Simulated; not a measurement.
# Cd11P8: the cost of one run

Program: an electronic-structure code. Level of theory: DFT, PBE, plane-wave PAW, default files, scalar-relativistic, as far as a step names no other. These are calculated values, not measurements.

## (1) Starting point

The structure is tetragonal, space group I-4m2 (No. 119). The conventional cell has a = 8.570 Å, b = 8.570 Å, c = 12.120 Å, α = 90.00°, β = 90.00°, γ = 90.00°. Cd (site symmetry -4m2) has 4 P at 2.62 Å as nearest neighbours. Around Cd (site symmetry 2) lie 4 P at 2.62 Å. P (site symmetry m) has 5 Cd at 2.62 Å as nearest neighbours. P (site symmetry m) has 6 Cd at 2.62 Å as nearest neighbours.

As a file:

```cif
data_structure
_symmetry_space_group_name_H-M 'I-4m2'
_symmetry_Int_Tables_number 119
_cell_length_a 8.5701
_cell_length_b 8.5701
_cell_length_c 12.1200
_cell_angle_alpha 90.000
_cell_angle_beta 90.000
_cell_angle_gamma 90.000
_cell_volume 890.18
loop_
_atom_site_label
_atom_site_type_symbol
_atom_site_symmetry_multiplicity
_atom_site_Wyckoff_symbol
_atom_site_fract_x
_atom_site_fract_y
_atom_site_fract_z
_atom_site_occupancy
Cd1 Cd 2 d 0.00000 0.50000 0.75000 1
Cd2 Cd 8 h 0.25000 0.75000 0.25000 1
Cd3 Cd 8 g 0.25000 0.25000 0.50000 1
Cd4 Cd 2 a 0.00000 0.00000 0.00000 1
Cd5 Cd 2 b 0.00000 0.00000 0.50000 1
P1 P 8 i 0.75000 0.00000 0.87500 1
P2 P 8 i 0.25000 0.50000 0.87500 1
```

The vacant site is at (0.500, 0.000, 0.000) in fractional coordinates of the input's cell.

## (2) First run, atoms as given

The input, input.yaml:

```yaml
crystal:
  lattice:
    - [0.0, 6.06, 6.06]
    - [6.06, 0.0, 6.06]
    - [6.06, 6.06, 0.0]
  atoms:
    - { symbol: Cd, position: [0.0, 0.5, 0.5] }
    - { symbol: Cd, position: [0.25, 0.75, 0.25] }
    - { symbol: Cd, position: [0.75, 0.25, 0.75] }
    - { symbol: Cd, position: [0.0, 0.5, 0.0] }
    - { symbol: Cd, position: [0.5, 0.0, 0.5] }
    - { symbol: Cd, position: [0.25, 0.25, 0.75] }
    - { symbol: Cd, position: [0.75, 0.75, 0.25] }
    - { symbol: Cd, position: [0.75, 0.25, 0.25] }
    - { symbol: Cd, position: [0.25, 0.75, 0.75] }
    - { symbol: Cd, position: [0.0, 0.0, 0.5] }
    - { symbol: Cd, position: [0.5, 0.5, 0.0] }
    - { symbol: P, position: [0.125, 0.125, 0.125], spin: 0.5 }
    - { symbol: P, position: [0.625, 0.625, 0.625] }
    - { symbol: P, position: [0.625, 0.125, 0.125], spin: 0.5 }
    - { symbol: P, position: [0.125, 0.625, 0.625] }
    - { symbol: P, position: [0.125, 0.125, 0.625] }
    - { symbol: P, position: [0.625, 0.625, 0.125], spin: 0.5 }
    - { symbol: P, position: [0.125, 0.625, 0.125] }
    - { symbol: P, position: [0.625, 0.125, 0.625], spin: 0.5 }
magnetization:
  spin_polarized: true
total_charge: -1
kpoints:
  mp_grid: { grid: [3, 3, 3] }
scf:
  occupations: { method: fermi_dirac, width: 0.01 }
hamiltonian:
  xc: pbe
  pseudopotentials: { kind: paw }
output:
  forces: true
  stress: true
  populations: true
  efg: { contact_densities: true }
```

Command:

```bash
dft run input.yaml --threads 4 --pin off --max-ram 8192MiB --backend cpu --events-out ev --progress --plain --runs-dir out
```

What time and memory should one allow on 4 threads of Arm Neoverse V1, shared host?

About 55 s, with a peak of 1.9 GiB.
